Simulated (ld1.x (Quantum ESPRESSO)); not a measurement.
# A PAW potential for Ta, from input to tests, part 2 of 2

Do these settings give a usable potential? It is generated, then checked for transferability, scattering, ghosts and hardness.

ld1.x (Quantum ESPRESSO) 7.5; PBE, scalar-relativistic. The steps go on from the part before.

## 3. Testing the new file in other configurations

File Ta.test.in:

```
 &input
   title='Ta', zed=73., rel=1, dft='PBE', iswitch=2,
   config='[Xe] 4f14 5d3 5f-2 6s2 6p0'
 /
 &test
   file_pseudo='Ta.UPF', nconf=8,
   configts(1)='5s2 5p6 5d3 6s2 6p0',
   configts(2)='5s2 5p6 5d3 6s1 6p0',
   configts(3)='5s2 5p6 5d3 6s0 6p0',
   configts(4)='5s2 5p6 5d2 6s0 6p0',
   configts(5)='5s2 5p6 5d3 6s1 6p1',
   configts(6)='5s2 5p6 5d3 6s0 6p1',
   configts(7)='5s1 5p6 5d3 6s2 6p0',
   configts(8)='5s2 5p6 5d4 6s0 6p0'
 /
```

Started as:

```sh
$ ld1.x < Ta.test.in > Ta.test.out
```

Ta.test.out, the pseudopotential blocks, each with the warnings that came before it:

```text
     ---------------------- Testing the pseudopotential ----------------------

     Ta
     scalar relativistic calculation

     atomic number is 73.00   valence charge is 13.00
     dft =SLA  PW   PBX  PBC   lsd =0 sic =0 latt =0  beta=0.20 tr2=1.0E-14
     mesh =1273 r(mesh) = 100.43799 xmin = -7.00 dx = 0.01250

     n l     nl             e AE (Ry)        e PS (Ry)    De AE-PS (Ry)
     1 0     5S   1( 2.00)       -5.36556       -5.36525       -0.00030
     2 1     5P   1( 6.00)       -2.89574       -2.89555       -0.00019
     3 2     5D   1( 3.00)       -0.26390       -0.26387       -0.00003
     2 0     6S   1( 2.00)       -0.40000       -0.39993       -0.00006
     3 1     6P   1( 0.00)       -0.10225       -0.10227        0.00002

     eps = 7.3E-15  iter = 12

     Etot =  -31209.127623 Ry,  -15604.563811 Ha, -424621.813070 eV
     Etotps =  -726.421105 Ry,    -363.210552 Ha,   -9883.462629 eV

     Ekin =     226.197326 Ry,     113.098663 Ha,    3077.571398 eV
     Encl =    -412.576260 Ry,    -206.288130 Ha,   -5613.385982 eV
     Ehrt =      90.138615 Ry,      45.069307 Ha,    1226.398330 eV
     Ecxc =    -630.180785 Ry,    -315.090393 Ha,   -8574.046376 eV
     (Ecc =     -22.678271 Ry,     -11.339135 Ha,    -308.553594 eV)

     ---------------------- End of pseudopotential test ----------------------

     ---------------------- Testing the pseudopotential ----------------------

     Ta
     [...]
     n l     nl             e AE (Ry)        e PS (Ry)    De AE-PS (Ry)
     1 0     5S   1( 2.00)       -5.89499       -5.87629       -0.01869  !
     2 1     5P   1( 6.00)       -3.42663       -3.41380       -0.01282  !
     3 2     5D   1( 3.00)       -0.77071       -0.76645       -0.00426
     2 0     6S   1( 1.00)       -0.85403       -0.85357       -0.00046
     3 1     6P   1( 0.00)       -0.48603       -0.48647        0.00043

     eps = 5.9E-15  iter = 20

     Etot =  -31208.505287 Ry,  -15604.252643 Ha, -424613.345757 eV
     Etotps =  -725.801770 Ry,    -362.900885 Ha,   -9875.036155 eV
     dEtot_ae =       0.622336 Ry
     dEtot_ps =       0.619334 Ry,   Delta E=       0.003002 Ry

     [...]
     ---------------------- End of pseudopotential test ----------------------

     Warning: n=1, l=0 expected 0 nodes, found 1
     ---------------------- Testing the pseudopotential ----------------------

     Ta
     [...]
     n l     nl             e AE (Ry)        e PS (Ry)    De AE-PS (Ry)
     1 0     5S   1( 2.00)       -6.50856       -6.50689       -0.00167
     2 1     5P   1( 6.00)       -4.03906       -4.03799       -0.00107
     3 2     5D   1( 3.00)       -1.34589       -1.34564       -0.00025
     2 0     6S   1( 0.00)       -1.35483       -1.36523        0.01041  !
     3 1     6P   1( 0.00)       -0.92183       -0.92155       -0.00028

     eps = 5.0E-15  iter =  9

     Etot =  -31207.404855 Ry,  -15603.702428 Ha, -424598.373628 eV
     Etotps =  -724.696979 Ry,    -362.348490 Ha,   -9860.004709 eV
     dEtot_ae =       1.722767 Ry
     dEtot_ps =       1.724125 Ry,   Delta E=      -0.001358 Ry

     [...]
     ---------------------- End of pseudopotential test ----------------------

     ---------------------- Testing the pseudopotential ----------------------

     Ta
     [...]
     n l     nl             e AE (Ry)        e PS (Ry)    De AE-PS (Ry)
     1 0     5S   1( 2.00)       -7.42588       -7.43725        0.01137  !
     2 1     5P   1( 6.00)       -4.93499       -4.94360        0.00861  !
     3 2     5D   1( 2.00)       -2.14090       -2.14507        0.00417
     2 0     6S   1( 0.00)       -1.99759       -2.02146        0.02387  !
     3 1     6P   1( 0.00)       -1.47763       -1.47901        0.00137

     eps = 8.0E-15  iter =  9

     Etot =  -31205.670024 Ry,  -15602.835012 Ha, -424574.770038 eV
     Etotps =  -722.960292 Ry,    -361.480146 Ha,   -9836.375873 eV
     dEtot_ae =       3.457599 Ry
     dEtot_ps =       3.460813 Ry,   Delta E=      -0.003214 Ry

     [...]
     ---------------------- End of pseudopotential test ----------------------

     ---------------------- Testing the pseudopotential ----------------------

     Ta
     [...]
     n l     nl             e AE (Ry)        e PS (Ry)    De AE-PS (Ry)
     1 0     5S   1( 2.00)       -5.47783       -5.45943       -0.01840  !
     2 1     5P   1( 6.00)       -3.00804       -2.99543       -0.01262  !
     3 2     5D   1( 3.00)       -0.35949       -0.35525       -0.00423
     2 0     6S   1( 1.00)       -0.47090       -0.47136        0.00046
     3 1     6P   1( 1.00)       -0.15433       -0.15430       -0.00003

     eps = 5.4E-15  iter = 17

     Etot =  -31208.820510 Ry,  -15604.410255 Ha, -424617.634589 eV
     Etotps =  -726.117275 Ry,    -363.058638 Ha,   -9879.328821 eV
     dEtot_ae =       0.307113 Ry
     dEtot_ps =       0.303829 Ry,   Delta E=       0.003283 Ry

     [...]
     ---------------------- End of pseudopotential test ----------------------

     ---------------------- Testing the pseudopotential ----------------------

     Ta
     [...]
     n l     nl             e AE (Ry)        e PS (Ry)    De AE-PS (Ry)
     1 0     5S   1( 2.00)       -6.00240       -5.99888       -0.00352
     2 1     5P   1( 6.00)       -3.53293       -3.53089       -0.00204
     3 2     5D   1( 3.00)       -0.85894       -0.85844       -0.00049
     2 0     6S   1( 0.00)       -0.91743       -0.92732        0.00989  !
     3 1     6P   1( 1.00)       -0.53871       -0.53850       -0.00021

     eps = 8.7E-15  iter = 14

     Etot =  -31208.131980 Ry,  -15604.065990 Ha, -424608.266663 eV
     Etotps =  -725.424151 Ry,    -362.712076 Ha,   -9869.898385 eV
     dEtot_ae =       0.995643 Ry
     dEtot_ps =       0.996954 Ry,   Delta E=      -0.001311 Ry

     [...]
     ---------------------- End of pseudopotential test ----------------------

     ---------------------- Testing the pseudopotential ----------------------

     Ta
     [...]
     n l     nl             e AE (Ry)        e PS (Ry)    De AE-PS (Ry)
     1 0     5S   1( 1.00)       -6.31716       -6.28969       -0.02747  !
     2 1     5P   1( 6.00)       -3.79484       -3.77501       -0.01984  !
     3 2     5D   1( 3.00)       -0.99030       -0.97659       -0.01371  !
     2 0     6S   1( 2.00)       -0.95141       -0.95701        0.00561  !
     3 1     6P   1( 0.00)       -0.53946       -0.54529        0.00583  !

     eps = 5.2E-15  iter = 14

     Etot =  -31203.306535 Ry,  -15601.653267 Ha, -424542.613137 eV
     Etotps =  -720.622225 Ry,    -360.311112 Ha,   -9804.564850 eV
     dEtot_ae =       5.821088 Ry
     dEtot_ps =       5.798880 Ry,   Delta E=       0.022208 Ry

     [...]
     ---------------------- End of pseudopotential test ----------------------

     ---------------------- Testing the pseudopotential ----------------------

     Ta
     [...]
     n l     nl             e AE (Ry)        e PS (Ry)    De AE-PS (Ry)
     1 0     5S   1( 2.00)       -5.73007       -5.72298       -0.00709  !
     2 1     5P   1( 6.00)       -3.27310       -3.26848       -0.00461
     3 2     5D   1( 4.00)       -0.66651       -0.66551       -0.00101
     2 0     6S   1( 0.00)       -0.79322       -0.79821        0.00498
     3 1     6P   1( 0.00)       -0.44841       -0.44831       -0.00010

     eps = 4.0E-15  iter = 14

     Etot =  -31208.399888 Ry,  -15604.199944 Ha, -424611.911735 eV
     Etotps =  -725.691174 Ry,    -362.845587 Ha,   -9873.531420 eV
     dEtot_ae =       0.727735 Ry
     dEtot_ps =       0.729930 Ry,   Delta E=      -0.002196 Ry

     [...]
     ---------------------- End of pseudopotential test ----------------------
```

Energies count from the reference configuration 5s2 5p6 5d3 6s2 6p0; the error is all-electron less pseudo. A star marks tests that logged a warning.

| valence configuration | charge | ΔE all-electron (eV) | error AE − PS (meV) |
| --- | --- | --- | --- |
| 5s2 5p6 5d3 6s1 6p0 | +1 | 8.467 | +41 |
| 5s2 5p6 5d3 6s0 6p0 * | +2 | 23.439 | -18 |
| 5s2 5p6 5d2 6s0 6p0 | +3 | 47.043 | -44 |
| 5s2 5p6 5d3 6s1 6p1 | 0 | 4.178 | +45 |
| 5s2 5p6 5d3 6s0 6p1 | +1 | 13.546 | -18 |
| 5s1 5p6 5d3 6s2 6p0 | +1 | 79.200 | +302 |
| 5s2 5p6 5d4 6s0 6p0 | +1 | 9.901 | -30 |

## 4. Does it scatter like the atom?

Taken from the files of the generation run. The phase is arctan(r·u′/u) with u = r·R, unwrapped, with energies in Ry. A pole is an energy at which the radial function vanishes at the test radius. The pseudo phase is shifted by a multiple of π to meet the all-electron one at the reference energy. Levels narrower than the energy grid can be missing from the poles. Left out: s, where the overlap operator is not positive , so their phases aren't trusted. The last column is the largest difference on the grid between −1 and +1 Ry.

| channel | radius (bohr) | reference (Ry) | poles AE | poles PS | window around the reference with phases within 0.05 rad (Ry) | largest difference near zero (rad) |
| --- | --- | --- | --- | --- | --- | --- |
| p | 3.29 | -0.10 | -2.88, 1.79 | -2.88, 1.78 | below 3.5 | 0.001 |
| d | 3.29 | -0.26 | 0.01, 3.81 | 0.01, 3.47 | below 3.8 | 0.003 |
| f | 3.29 | 0.45 | -1.81, 2.56 | 2.50, 3.83 | -1.8 to 2.9 | 0.000 |

Phases (rad) along the scan:

```
E (Ry)    d AE    d PS    p AE    p PS
 -7.00   1.455   1.455   1.452   1.452
 -6.48   1.451   1.450   1.446   1.446
 -5.96   1.446   1.445   1.440   1.440
 -5.44   1.440   1.439   1.434   1.434
 -4.92   1.433   1.432   1.425   1.425
 -4.40   1.424   1.424   1.415   1.415
 -3.88   1.415   1.414   1.403   1.403
 -3.36   1.403   1.402   1.382   1.382
 -2.84   1.387   1.386  -1.683  -1.683
 -2.32   1.366   1.365  -1.779  -1.779
 -1.80   1.334   1.333  -1.819  -1.819
 -1.28   1.277   1.276  -1.879  -1.879
 -0.76   1.115   1.113  -1.999  -1.999
 -0.24  -1.109  -1.109  -2.361  -2.362
  0.28  -1.718  -1.719  -3.773  -3.774
  0.80  -1.917  -1.918  -4.451  -4.452
  1.32  -2.378  -2.378  -4.630  -4.632
  1.84  -3.886  -3.900  -4.719  -4.721
  2.36  -4.435  -4.452  -4.783  -4.789
  2.88  -4.592  -4.614  -4.850  -4.862
  3.40  -4.670  -4.702  -4.948  -4.985
  3.92  -4.723  -4.779  -5.177  -5.381
  4.44  -4.769  -4.888  -6.268  -7.077
  4.96  -4.820  -5.234  -7.410  -7.595
```

## 5. Cutoff and ghost test in a Bessel basis

A separate test, outside the generator: the pseudo-atom's Hamiltonian at the reference potential is diagonalised in spherical Bessel functions j_l(qr) that vanish at 20 bohr, with q² up to the cutoff.

No cutoffs are read. The overlap operator is not positive in s (lowest eigenvalue -1.010), so the test is not defined there. The ghost test is not conclusive.

## 6. Outcome

This closing draws on all 2 parts.

| quantity | value |
| --- | --- |
| cutoffs | not determined |
| bound ghosts | not determined |
| largest test error (AE − PS) | +302 meV, for 5s1 5p6 5d3 6s2 6p0 |
| largest phase difference near zero energy, channels read | 0.003 rad |
| lowest eigenvalue of the overlap (Bessel basis) | -1.010 (s) |
| density cutoff estimated by the generator | 134 Ry |

What this shows: The overlap operator is not positive definite in s, so a plane-wave run would break down once the basis is large enough. The worst unpolarised test, 5s1 5p6 5d3 6s2 6p0, is off by 302 meV on 79.2 eV; by total energies transferability rates as poor. That test lies far up in energy; among those under 40 eV, nearer to bonding, the largest error is 45 meV. No cutoffs are read. Ghosts could not be judged. Near zero energy the phases of the channels with partial waves that could be evaluated agree within 0.003 rad. All of this concerns the isolated atom, not yet a solid.

Time and hardware: the calculation behind this took 3 s (wall time) on one thread of Arm Neoverse V1. The machine was shared with other jobs, which can slow a run.
